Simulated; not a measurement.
# BeTeS: a trial structure relaxed, part 2 of 3

Aim: relax a trial structure of BeTeS and see where it ends.

DFT PBE, scalar-relativistic, plane waves, PAW.

**3. Rough relaxation on the coarse mesh**

The input, input.yaml:

```yaml
crystal:
  lattice:
    - [3.72441477, 0.0, 0.0]
    - [0.0, 3.72441477, 0.0]
    - [0.0, 0.0, 8.31209754]
  atoms:
    - { symbol: Be, position: [0.0, 0.5, 0.26300001] }
    - { symbol: Be, position: [0.5, 0.0, 0.73699999] }
    - { symbol: Te, position: [0.0, 0.0, 0.0] }
    - { symbol: Te, position: [0.5, 0.5, 0.0] }
    - { symbol: S, position: [0.0, 0.5, 0.62] }
    - { symbol: S, position: [0.5, 0.0, 0.38] }
basis:
  ecutwfc: 420
kpoints:
  mp_grid: { grid: [6, 6, 2] }
hamiltonian:
  xc: pbe
scf:
  occupations: { method: gaussian, width: 0.1 }
  lower_state_search: "off"
output:
  forces: true
  stress: true
  eigenvalues: true
relax:
  adjacent_minimum: "off"
  f_tol: 0.04
  max_steps: 70
  cell: { stress_tol: 0.4 }
```

Command:

```console
$ dft run input.yaml --threads 1 --pin off --max-ram 2560MiB --backend cpu --events-out ev --progress --plain --runs-dir out
```

The program printed:

```text
Warning: RAYON_NUM_THREADS=1 ignored (pool sized by the plan → 1); use --threads N
Engine: dft, aarch64-unknown-linux-gnu
Pseudopotentials: kind: paw
Pseudopotential: Be, paw, valence charge 2, recommended cutoff 420 eV (normal), Be.paw
Pseudopotential: Te, paw, valence charge 16, recommended cutoff 420 eV (normal), Te.paw
Pseudopotential: S, paw, valence charge 6, recommended cutoff 420 eV (normal), S.paw
Functional definition: PBE
  parameter kappa = 0.804
  parameter beta = 0.06672455060314922
  exchange = pbe_x(kappa = kappa, mu = beta*pi^2/3)
  correlation = pbe_c(beta = beta)
Crystal: 6 atoms, lattice volume = 115.299 Å³
Basis set: ecut = 420 eV, 2219 PW (Γ), exchange–correlation on 50×50×120 points (8 copies of the dense FFT grid, shifted against one another)
Bands: 30, of which v1, the nominal top of the filled ones, is band 24 counted from 1 (23 counted from 0)
Symmetry: 16 space group operations
Space group: P4/nmm (ITA 129), of the structure as read, at distance tolerance 4.9e-5 Å
k-points: 20 of 72
Non-local potential: Be, projectors of the file, l = 0: 2, l = 1: 2, l = 2: 1
Non-local potential: Te, projectors of the file, l = 0: 2, l = 1: 2, l = 2: 2, l = 3: 2
Non-local potential: S, projectors of the file, l = 0: 2, l = 1: 2, l = 2: 2
PAW form: soft (Blöchl's): semilocal exchange-correlation on the pseudo side does not see the compensation charge
PAW one-centre angular grid: Be, 110 points (default); XC on 64 Gauss nodes
PAW one-centre angular grid: Te, 590 points (default); XC on 64 Gauss nodes
PAW one-centre angular grid: S, 110 points (default); XC on 64 Gauss nodes
Initial density: superposition of atomic densities (neutral atoms: chi_scale 0, normalization atom), corrected by the library's trained network
Initial wavefunctions: pseudopotential atomic-orbital guess
Functional: x = pbe(κ = 0.804, μ = 0.2195149727645171), c = pbe(β = 0.06672455060314922)
SCF iter   1: F=—  HF=-15942.585668 eV  |F-HF|=—  |Δ(HF+E_count)|=         —  Δρ=5.63e-3  dr2=2.23e-1  ethr=1.77e-3  ⟨swp⟩=7.0  Hψ=2949  notcnv=0
preconditioner: auto → Kerker (q_TF=auto, 2.358 Å⁻¹)  [metal: Δε(μ)=0.016 eV  Ē_g=8.310 eV  σ=0.100 eV  W_gap=0.09  n_scr=26 (ndim 8)  ℏωp=18.3 eV  f_vac=0.000  D(μ)=6.08/eV (n_scr^D=56)]
SCF iter   2: F=—  HF=-15942.575884 eV  |F-HF|=—  |Δ(HF+E_count)|=   9.78e-3  Δρ=2.76e-3  dr2=6.16e-2  ethr=4.65e-4  ⟨swp⟩=1.1  Hψ=763  notcnv=0
SCF iter   3: F=—  HF=-15942.571276 eV  |F-HF|=—  |Δ(HF+E_count)|=   4.61e-3  Δρ=6.62e-4  dr2=3.15e-3  ethr=1.28e-4  ⟨swp⟩=1.0  Hψ=582  notcnv=0
SCF iter   4: F=—  HF=-15942.570918 eV  |F-HF|=—  |Δ(HF+E_count)|=   3.57e-4  Δρ=3.07e-4  dr2=2.30e-4  ethr=6.56e-6  ⟨swp⟩=2.5  Hψ=873  notcnv=0
SCF iter   5: F=—  HF=-15942.570896 eV  |F-HF|=—  |Δ(HF+E_count)|=   2.21e-5  Δρ=1.32e-4  dr2=3.67e-5  ethr=4.79e-7  ⟨swp⟩=2.0  Hψ=731  notcnv=0
SCF iter   6: F=—  HF=-15942.570880 eV  |F-HF|=—  |Δ(HF+E_count)|=   1.66e-5  Δρ=2.26e-5  dr2=1.42e-6  ethr=7.65e-8  ⟨swp⟩=2.0  Hψ=834  notcnv=0
SCF iter   7: F=—  HF=-15942.570880 eV  |F-HF|=—  |Δ(HF+E_count)|=   4.92e-7  Δρ=7.74e-6  dr2=1.60e-7  ethr=2.96e-9  ⟨swp⟩=2.0  Hψ=797  notcnv=0
SCF iter   8: F=-15942.570880 eV  HF=-15942.570880 eV  |F-HF|=5.98e-9  |Δ(HF+E_count)|=   3.30e-8  Δρ=1.57e-6  dr2=1.08e-8  ethr=2.08e-10  ⟨swp⟩=8.3  Hψ=2456  notcnv=0
SCF 1 converged in 8 iterations: F = -15942.570880 eV  dr2 = 1.08e-8
relax step   1: F+E_penalty+E_count = -15942.57088025 eV  Δ(F+E_penalty+E_count) = +0.000e0 eV  max|allowed force component| = 2.337e0 eV/Å  Δτ_max = 0.0000 Å  P = +10.498 GPa  Ω = 115.299 Å³  (8 SCF iters, dr2 threshold 1.00e-7 eV, accepted)
Crystal: 6 atoms, lattice volume = 123.021 Å³
Basis set: ecut = 420 eV, 2403 PW (Γ), exchange–correlation on 50×50×120 points (8 copies of the dense FFT grid, shifted against one another)
Initial density: handed on by an earlier stage of this run
Initial wavefunctions: those handed on with the density
iter 1 solved again at ethr=1.25e-3 eV; its pass at ethr=3.10e-3 eV (dr2=5.99e-1 eV) is discarded
SCF iter   1: F=—  HF=-15944.207532 eV  |F-HF|=—  |Δ(HF+E_count)|=         —  Δρ=1.01e-2  dr2=5.99e-1  ethr=1.25e-3  ⟨swp⟩=1.0  Hψ=3457  notcnv=0
preconditioner: auto → Kerker (q_TF=auto, 2.332 Å⁻¹)  [metal: Δε(μ)=0.089 eV  Ē_g=8.080 eV  σ=0.100 eV  W_gap=0.42  n_scr=30 (ndim 8)  ℏωp=17.7 eV  f_vac=0.000  D(μ)=3.83/eV (n_scr^D=30)]
SCF iter   2: F=—  HF=-15944.151504 eV  |F-HF|=—  |Δ(HF+E_count)|=   5.60e-2  Δρ=3.59e-3  dr2=4.41e-2  ethr=1.25e-3  ⟨swp⟩=1.6  Hψ=642  notcnv=0
SCF iter   3: F=—  HF=-15944.146122 eV  |F-HF|=—  |Δ(HF+E_count)|=   5.38e-3  Δρ=2.15e-3  dr2=1.17e-2  ethr=9.18e-5  ⟨swp⟩=1.1  Hψ=651  notcnv=0
SCF iter   4: F=—  HF=-15944.143239 eV  |F-HF|=—  |Δ(HF+E_count)|=   2.88e-3  Δρ=4.30e-4  dr2=6.45e-4  ethr=2.44e-5  ⟨swp⟩=2.0  Hψ=763  notcnv=0
SCF iter   5: F=—  HF=-15944.143267 eV  |F-HF|=—  |Δ(HF+E_count)|=   2.75e-5  Δρ=2.06e-4  dr2=8.07e-5  ethr=1.34e-6  ⟨swp⟩=2.2  Hψ=793  notcnv=0
SCF iter   6: F=—  HF=-15944.143300 eV  |F-HF|=—  |Δ(HF+E_count)|=   3.30e-5  Δρ=4.45e-5  dr2=9.40e-6  ethr=1.68e-7  ⟨swp⟩=2.0  Hψ=845  notcnv=0
SCF iter   7: F=-15944.143302 eV  HF=-15944.143302 eV  |F-HF|=5.60e-8  |Δ(HF+E_count)|=   2.33e-6  Δρ=1.04e-5  dr2=2.01e-7  ethr=1.25e-9  ⟨swp⟩=5.9  Hψ=2785  notcnv=0
SCF 2 converged in 7 iterations: F = -15944.143302 eV  dr2 = 2.01e-7
relax step   2: F+E_penalty+E_count = -15944.14330201 eV  Δ(F+E_penalty+E_count) = -1.572e0 eV  max|allowed force component| = 1.952e0 eV/Å  Δτ_max = 0.1946 Å  P = +2.392 GPa  Ω = 123.021 Å³  energy of the carried Pulay correction = -1.189e-3 eV  (7 SCF iters, dr2 threshold 6.00e-7 eV, accepted)
Crystal: 6 atoms, lattice volume = 123.681 Å³
Basis set: ecut = 420 eV, 2419 PW (Γ), exchange–correlation on 50×50×120 points (8 copies of the dense FFT grid, shifted against one another)
iter 1 solved again at ethr=3.95e-4 eV; its pass at ethr=3.10e-3 eV (dr2=1.90e-1 eV) is discarded
SCF iter   1: F=—  HF=-15945.125854 eV  |F-HF|=—  |Δ(HF+E_count)|=         —  Δρ=6.42e-3  dr2=1.92e-1  ethr=3.95e-4  ⟨swp⟩=1.0  Hψ=3329  notcnv=0
preconditioner: auto → Kerker (q_TF=auto, 2.330 Å⁻¹)  [metal: Δε(μ)=0.034 eV  Ē_g=8.062 eV  σ=0.100 eV  W_gap=0.18  n_scr=28 (ndim 8)  ℏωp=17.7 eV  f_vac=0.000  D(μ)=5.70/eV (n_scr^D=54)]
SCF iter   2: F=—  HF=-15945.112709 eV  |F-HF|=—  |Δ(HF+E_count)|=   1.31e-2  Δρ=3.06e-3  dr2=2.13e-2  ethr=3.95e-4  ⟨swp⟩=1.0  Hψ=600  notcnv=0
SCF iter   3: F=—  HF=-15945.110739 eV  |F-HF|=—  |Δ(HF+E_count)|=   1.97e-3  Δρ=1.55e-3  dr2=5.06e-3  ethr=4.43e-5  ⟨swp⟩=1.6  Hψ=625  notcnv=0
SCF iter   4: F=—  HF=-15945.109713 eV  |F-HF|=—  |Δ(HF+E_count)|=   1.03e-3  Δρ=2.55e-4  dr2=1.27e-4  ethr=1.05e-5  ⟨swp⟩=2.0  Hψ=778  notcnv=0
SCF iter   5: F=—  HF=-15945.109730 eV  |F-HF|=—  |Δ(HF+E_count)|=   1.66e-5  Δρ=8.97e-5  dr2=2.04e-5  ethr=2.64e-7  ⟨swp⟩=2.0  Hψ=820  notcnv=0
SCF iter   6: F=—  HF=-15945.109733 eV  |F-HF|=—  |Δ(HF+E_count)|=   3.23e-6  Δρ=2.42e-5  dr2=1.05e-6  ethr=4.25e-8  ⟨swp⟩=2.0  Hψ=772  notcnv=0
SCF iter   7: F=-15945.109734 eV  HF=-15945.109734 eV  |F-HF|=1.28e-9  |Δ(HF+E_count)|=   5.04e-7  Δρ=7.35e-6  dr2=1.60e-7  ethr=1.25e-9  ⟨swp⟩=6.8  Hψ=2640  notcnv=0
SCF 3 converged in 7 iterations: F = -15945.109734 eV  dr2 = 1.60e-7
relax step   3: F+E_penalty+E_count = -15945.10973373 eV  Δ(F+E_penalty+E_count) = -9.664e-1 eV  max|allowed force component| = 2.120e0 eV/Å  Δτ_max = 0.1943 Å  P = +0.379 GPa  Ω = 123.681 Å³  energy of the carried Pulay correction = -1.287e-3 eV  (7 SCF iters, dr2 threshold 6.00e-7 eV, accepted)
[... from here on, the SCF cycles and remarks between the steps are left out ...]
relax step   4: F+E_penalty+E_count = -15946.16943899 eV  Δ(F+E_penalty+E_count) = -1.060e0 eV  max|allowed force component| = 2.148e0 eV/Å  Δτ_max = 0.1930 Å  P = +0.381 GPa  Ω = 123.452 Å³  energy of the carried Pulay correction = -1.253e-3 eV  (7 SCF iters, dr2 threshold 6.00e-7 eV, accepted)
relax step   5: F+E_penalty+E_count = -15946.89332179 eV  Δ(F+E_penalty+E_count) = -7.239e-1 eV  max|allowed force component| = 7.993e-1 eV/Å  Δτ_max = 0.1914 Å  P = +3.120 GPa  Ω = 123.595 Å³  energy of the carried Pulay correction = -1.274e-3 eV  (7 SCF iters, dr2 threshold 6.00e-7 eV, accepted)
relax step   6: F+E_penalty+E_count = -15947.21581288 eV  Δ(F+E_penalty+E_count) = -3.225e-1 eV  max|allowed force component| = 1.034e0 eV/Å  Δτ_max = 0.1950 Å  P = +3.178 GPa  Ω = 128.538 Å³  energy of the carried Pulay correction = -1.992e-3 eV  (8 SCF iters, dr2 threshold 6.00e-7 eV, accepted)
relax step   7: F+E_penalty+E_count = -15947.62640223 eV  Δ(F+E_penalty+E_count) = -4.106e-1 eV  max|allowed force component| = 6.587e-1 eV/Å  Δτ_max = 0.1246 Å  P = -0.063 GPa  Ω = 134.698 Å³  energy of the carried Pulay correction = -2.847e-3 eV  (8 SCF iters, dr2 threshold 6.00e-7 eV, accepted)
relax step   8: F+E_penalty+E_count = -15947.94307430 eV  Δ(F+E_penalty+E_count) = -3.167e-1 eV  max|allowed force component| = 1.418e-1 eV/Å  Δτ_max = 0.1173 Å  P = +0.478 GPa  Ω = 139.442 Å³  energy of the carried Pulay correction = -3.478e-3 eV  (7 SCF iters, dr2 threshold 6.00e-7 eV, accepted)
relax step   9: F+E_penalty+E_count = -15948.12864473 eV  Δ(F+E_penalty+E_count) = -1.856e-1 eV  max|allowed force component| = 1.157e-1 eV/Å  Δτ_max = 0.0874 Å  P = +0.676 GPa  Ω = 142.839 Å³  energy of the carried Pulay correction = -3.916e-3 eV  (10 SCF iters, dr2 threshold 6.00e-7 eV, accepted)
relax step  10: F+E_penalty+E_count = -15948.21173441 eV  Δ(F+E_penalty+E_count) = -8.309e-2 eV  max|allowed force component| = 9.262e-2 eV/Å  Δτ_max = 0.0596 Å  P = +0.116 GPa  Ω = 149.283 Å³  energy of the carried Pulay correction = -4.715e-3 eV  (7 SCF iters, dr2 threshold 6.00e-7 eV, accepted)
relax step  11: F+E_penalty+E_count = -15948.23343459 eV  Δ(F+E_penalty+E_count) = -2.170e-2 eV  max|allowed force component| = 2.014e-1 eV/Å  Δτ_max = 0.0820 Å  P = -0.371 GPa  Ω = 155.309 Å³  energy of the carried Pulay correction = -5.430e-3 eV  (8 SCF iters, dr2 threshold 6.00e-7 eV, accepted)
relax step  12: F+E_penalty+E_count = -15948.24006061 eV  Δ(F+E_penalty+E_count) = -6.626e-3 eV  max|allowed force component| = 5.620e-2 eV/Å  Δτ_max = 0.0347 Å  P = +0.045 GPa  Ω = 154.702 Å³  energy of the carried Pulay correction = -5.359e-3 eV  (6 SCF iters, dr2 threshold 6.00e-7 eV, accepted)
relax step  13: F+E_penalty+E_count = -15948.24075845 eV  Δ(F+E_penalty+E_count) = -6.978e-4 eV  max|allowed force component| = 2.271e-3 eV/Å  Δτ_max = 0.0100 Å  P = +0.001 GPa  Ω = 154.325 Å³  energy of the carried Pulay correction = -5.315e-3 eV  (5 SCF iters, dr2 threshold 1.97e-7 eV, accepted)
relax step  14: F+E_penalty+E_count = -15948.27595932 eV  Δ(F+E_penalty+E_count) = -3.520e-2 eV  max|allowed force component| = 1.483e-3 eV/Å  Δτ_max = 0.0000 Å  P = +0.377 GPa  Ω = 154.325 Å³  stress off target by 8.67e-1 GPa  SCF on the basis re-selected at this cell (its energy is not comparable with the rows above)  (6 SCF iters)
relax step  15: F+E_penalty+E_count = -15948.29162323 eV  Δ(F+E_penalty+E_count) = -1.566e-2 eV  max|allowed force component| = 4.056e-2 eV/Å  Δτ_max = 0.0210 Å  P = +0.240 GPa  Ω = 158.352 Å³  energy of the carried Pulay correction = -3.843e-4 eV  (6 SCF iters, dr2 threshold 6.00e-7 eV, accepted)
relax step  16: F+E_penalty+E_count = -15948.30300027 eV  Δ(F+E_penalty+E_count) = -1.138e-2 eV  max|allowed force component| = 1.317e-1 eV/Å  Δτ_max = 0.0317 Å  P = +0.283 GPa  Ω = 164.185 Å³  energy of the carried Pulay correction = -9.996e-4 eV  (6 SCF iters, dr2 threshold 6.00e-7 eV, accepted)
relax step  17: F+E_penalty+E_count = -15948.30619121 eV  Δ(F+E_penalty+E_count) = -3.191e-3 eV  max|allowed force component| = 9.617e-2 eV/Å  Δτ_max = 0.0165 Å  P = +0.082 GPa  Ω = 167.510 Å³  energy of the carried Pulay correction = -1.396e-3 eV  (6 SCF iters, dr2 threshold 6.00e-7 eV, accepted)
relax step  18: F+E_penalty+E_count = -15948.30812681 eV  Δ(F+E_penalty+E_count) = -1.936e-3 eV  max|allowed force component| = 4.548e-2 eV/Å  Δτ_max = 0.0147 Å  P = +0.066 GPa  Ω = 170.222 Å³  energy of the carried Pulay correction = -1.726e-3 eV  (6 SCF iters, dr2 threshold 5.78e-7 eV, accepted)
relax step  19: F+E_penalty+E_count = -15948.30831068 eV  Δ(F+E_penalty+E_count) = -1.839e-4 eV  max|allowed force component| = 4.948e-3 eV/Å  Δτ_max = 0.0037 Å  P = -0.007 GPa  Ω = 170.863 Å³  energy of the carried Pulay correction = -1.808e-3 eV  (5 SCF iters, dr2 threshold 1.29e-7 eV, accepted)
Basis set: ecut = 420 eV, 3381 PW (Γ), exchange–correlation on 54×54×150 points (8 copies of the dense FFT grid, shifted against one another)
iter 1 solved again at ethr=7.74e-7 eV; its pass at ethr=3.10e-3 eV (dr2=3.71e-4 eV) is discarded
SCF iter   1: F=—  HF=-15948.305699 eV  |F-HF|=—  |Δ(HF+E_count)|=         —  Δρ=2.51e-4  dr2=4.57e-6  ethr=7.74e-7  ⟨swp⟩=3.0  Hψ=4302  notcnv=0
preconditioner: auto → LDOS  [metal: Δε(μ)=0.021 eV  Ē_g=8.389 eV  σ=0.100 eV  W_gap=0.12  n_scr=26 (ndim 8)  ℏωp=15.0 eV  f_vac=0.137  D(μ)=2.70/eV (n_scr^D=8)  β→1.0]
SCF iter   2: F=—  HF=-15948.311033 eV  |F-HF|=—  |Δ(HF+E_count)|=   5.33e-3  Δρ=2.12e-5  dr2=2.38e-6  ethr=9.52e-9  ⟨swp⟩=3.0  Hψ=1262  notcnv=0
SCF iter   3: F=—  HF=-15948.311030 eV  |F-HF|=—  |Δ(HF+E_count)|=   3.25e-6  Δρ=1.38e-5  dr2=1.09e-6  ethr=4.95e-9  ⟨swp⟩=2.0  Hψ=851  notcnv=0
SCF iter   4: F=—  HF=-15948.311033 eV  |F-HF|=—  |Δ(HF+E_count)|=   2.96e-6  Δρ=4.05e-6  dr2=9.45e-8  ethr=2.27e-9  ⟨swp⟩=2.0  Hψ=758  notcnv=0
SCF iter   5: F=—  HF=-15948.311033 eV  |F-HF|=—  |Δ(HF+E_count)|=   1.43e-7  Δρ=2.36e-6  dr2=2.66e-8  ethr=1.97e-10  ⟨swp⟩=2.0  Hψ=864  notcnv=0
SCF iter   6: F=-15948.311033 eV  HF=-15948.311033 eV  |F-HF|=4.66e-10  |Δ(HF+E_count)|=   8.22e-9  Δρ=2.90e-7  dr2=2.77e-10  ethr=8.00e-12  ⟨swp⟩=3.8  Hψ=2340  notcnv=0
SCF 20 converged in 6 iterations: F = -15948.311033 eV  dr2 = 2.77e-10
relax step  20: F+E_penalty+E_count = -15948.31103287 eV  Δ(F+E_penalty+E_count) = -2.722e-3 eV  max|allowed force component| = 5.581e-3 eV/Å  Δτ_max = 0.0000 Å  P = +0.004 GPa  Ω = 170.863 Å³  stress off target by 3.77e-2 GPa  SCF on the basis re-selected at this cell (its energy is not comparable with the rows above)  (6 SCF iters)
basis re-selected at this cell: Δ(F+E_penalty+E_count) = -2.722e-3 eV, ΔP = +0.011 GPa vs the last step (what re-selecting the basis moved, of the pressure what is left beyond the Pulay correction that the steps carried, after the strain that the cell walked since its last selection, with what the two solves' SCF thresholds leave and, on support functions, any second-order correction that the steps lacked; it is no measure of the basis error at this ecutwfc). The dense FFT grid was sized anew with the basis: this SCF ran on 27×27×75 points, the steps before it on 27×27×72, so part of this shift can come from that change (see relax.cell in the input reference). This SCF's stress stands 3.77e-2 GPa from its target on what of the cell is left free (relax.cell.stress_tol is 4.00e-1 GPa) and its largest allowed force component is 5.58e-3 eV/Å (relax.f_tol is 4.00e-2 eV/Å): within both
SCF converged after 6 iterations
Free energy (F): -15948.311033 eV
Harris-Foulkes:  -15948.311033 eV  (|F-HF|=4.66e-10)
Internal energy: -15948.297552 eV  (E = F + TS)
E sigma→0 (E₀):  -15948.304293 eV
Entropy (-TS):   -0.013481 eV (-2.247 meV/atom)
Fermi energy:    4.811623 eV
--- Per-component energies (eV) ---
  E_band       = -685.781659
  E_kinetic    = 604.560324
  E_local      = -6038.352106  (includes V_loc(G=0)·N_el)
  E_nonlocal   = -554.859572
  E_hartree    = 3246.320948
  E_xc         = -477.427386
  E_vxc        = -418.178171  (∫ρ·V_xc dr)
  E_paw        = -10643.546962  (= ΣΔE_a)
  E_vpaw       = -771.594238  (= ΣTr[D̂ρ^β])
  E_aug_tail   = -0.000373  (compensation charges beyond the density's cutoff)
  E_ewald      = -2084.992425
  E_smearing   = -0.013481  (= −TS)
  E_closure    = -0.000000  (closes the sum)
  Σ components = -15948.311033   (vs F -15948.311033, Δ=0.00e0)
--- Forces (eV/Å), atoms counted from 1 ---
  atom   1  Be     0.00000000     0.00000000     0.00210115
  atom   2  Be     0.00000000     0.00000000    -0.00210115
  atom   3  Te     0.00000000     0.00000000     0.00000000
  atom   4  Te     0.00000000     0.00000000    -0.00000000
  atom   5  S      0.00000000     0.00000000    -0.00558125
  atom   6  S      0.00000000     0.00000000     0.00558125
  max |Σ_I F_I| component: 8.67e-19 eV/Å
--- Stress (GPa, compression-positive) ---
       -0.012702       0.000000       0.000000
        0.000000      -0.012702       0.000000
        0.000000       0.000000       0.037717
  P = ⅓ Tr σ = 0.0041 GPa (0.041 kbar)
--- Band table (eV; the first three rows and the last of 20) ---
  k-point 0: bands = ["-33.0749", "-32.9494", "-32.7922", "-32.7037", "-32.7037", "-32.6960", "-32.6855", "-32.6339", "-32.6339", "-32.5490", "-10.1397", "-8.6012", "-7.5655", "-2.6241", "-0.1099", "-0.1099", "0.0765", "0.2561", "1.5050", "1.6437", "1.6437", "3.4175", "3.4175", "4.7944", "5.5856", "6.0670", "7.0032", "8.6139", "8.8426", "8.8426"]
  k-point 1: bands = ["-33.0749", "-32.9494", "-32.7922", "-32.7037", "-32.7037", "-32.6960", "-32.6855", "-32.6339", "-32.6339", "-32.5490", "-10.1396", "-8.6021", "-7.5643", "-2.6241", "-0.1147", "-0.1098", "-0.1098", "0.5615", "1.3688", "1.6430", "1.6430", "3.4186", "3.4186", "4.8890", "5.5916", "6.0660", "6.9891", "8.0211", "8.8422", "8.8422"]
  k-point 2: bands = ["-33.0499", "-32.9379", "-32.8018", "-32.7127", "-32.6994", "-32.6990", "-32.6856", "-32.6389", "-32.6385", "-32.5584", "-9.8769", "-8.4903", "-7.5697", "-4.0191", "0.2176", "0.2293", "0.2919", "0.7615", "1.0127", "1.8191", "2.1353", "2.4596", "3.4348", "5.4021", "5.7702", "5.8393", "7.2100", "7.7551", "8.0188", "8.7830"]
  k-point 19: bands = ["-32.9268", "-32.9268", "-32.8626", "-32.8626", "-32.7121", "-32.7121", "-32.6276", "-32.6276", "-32.5780", "-32.5780", "-7.5998", "-7.5998", "-6.6207", "-6.6207", "-2.6923", "-2.6923", "-0.1486", "-0.1486", "1.1316", "1.1316", "2.1573", "2.1573", "3.1471", "3.1471", "5.0337", "5.0337", "8.6061", "8.6061", "9.2418", "9.2418"]
--- Relaxed structure (18 steps of the walk, 18 accepted, 2 SCFs on fresh bases) ---
  F+E_penalty+E_count = -15948.31103287 eV   max|allowed force component| = 5.581e-3 eV/Å   (the final SCF, on the basis selected at the relaxed cell)
  cell:  # Å, volume = 170.8627 Å³
    - [3.9421935980599883, -1.388546069931593e-33, 0.0]
    - [-1.0385311401975927e-33, 3.9421935980599883, 0.0]
    - [0.0, 0.0, 10.994393804271118]
  atoms:
    - { symbol: Be, position: [-3.9027547507095725e-36, 0.5, 0.43550313628196696] }
    - { symbol: Be, position: [0.5, -1.531696773004836e-35, 0.5644968637180333] }
    - { symbol: Te, position: [-6.093502486856954e-35, 1.256477406415056e-35, -6.956621428902719e-20] }
    - { symbol: Te, position: [0.5, 0.5, -6.956621428902719e-20] }
    - { symbol: S, position: [1.1616208844725819e-35, 0.5, 0.612558062323323] }
    - { symbol: S, position: [0.5, -1.2053472029889695e-35, 0.38744193767667673] }
```

Run time: 2 min. Hardware: 1 thread of Arm Neoverse V1, shared host; peak memory 0.43 GiB.

Relaxation path:

```csv
step,E - E(step 1) (eV/cell),largest force component (eV/Å),pressure (GPa),volume (Å³)
1,0.0000,2.3371,10.50,115.30
2,-1.5724,1.9523,2.39,123.02
3,-2.5389,2.1196,0.38,123.68
4,-3.5986,2.1479,0.38,123.45
5,-4.3224,0.7993,3.12,123.59
6,-4.6449,1.0335,3.18,128.54
7,-5.0555,0.6587,-0.06,134.70
8,-5.3722,0.1418,0.48,139.44
9,-5.5578,0.1157,0.68,142.84
10,-5.6409,0.0926,0.12,149.28
11,-5.6626,0.2014,-0.37,155.31
12,-5.6692,0.0562,0.04,154.70
13,-5.6699,0.0023,0.00,154.33
14,-5.7051,0.0015,0.38,154.33
15,-5.7207,0.0406,0.24,158.35
16,-5.7321,0.1317,0.28,164.18
17,-5.7353,0.0962,0.08,167.51
18,-5.7372,0.0455,0.07,170.22
19,-5.7374,0.0049,-0.01,170.86
20,-5.7402,0.0056,0.00,170.86
```

Step 1 is the start. Steps 14, 20 each repeat the geometry before them on a plane-wave basis chosen anew, so the energy can jump there without any move.

|  | before | after | change |
| --- | --- | --- | --- |
| a (Å) | 3.724 | 3.942 | +5.8 % |
| b (Å) | 3.724 | 3.942 | +5.8 % |
| c (Å) | 8.312 | 10.994 | +32.3 % |
| volume (Å³/atom) | 19.22 | 28.48 | +48.2 % |
| shortest distance (Å) | 2.634 | 1.947 | -26.1 % |
| space group (0.01 Å) | P4/nmm | P4/nmm | same |

The end holds layers, chains or molecules that no bond joins, and this functional has no dispersion term, so the space between them comes out too large.

The run keeps the 16 symmetry operations of the start, so it could not have lowered the symmetry.

[end of part 2 of 3]
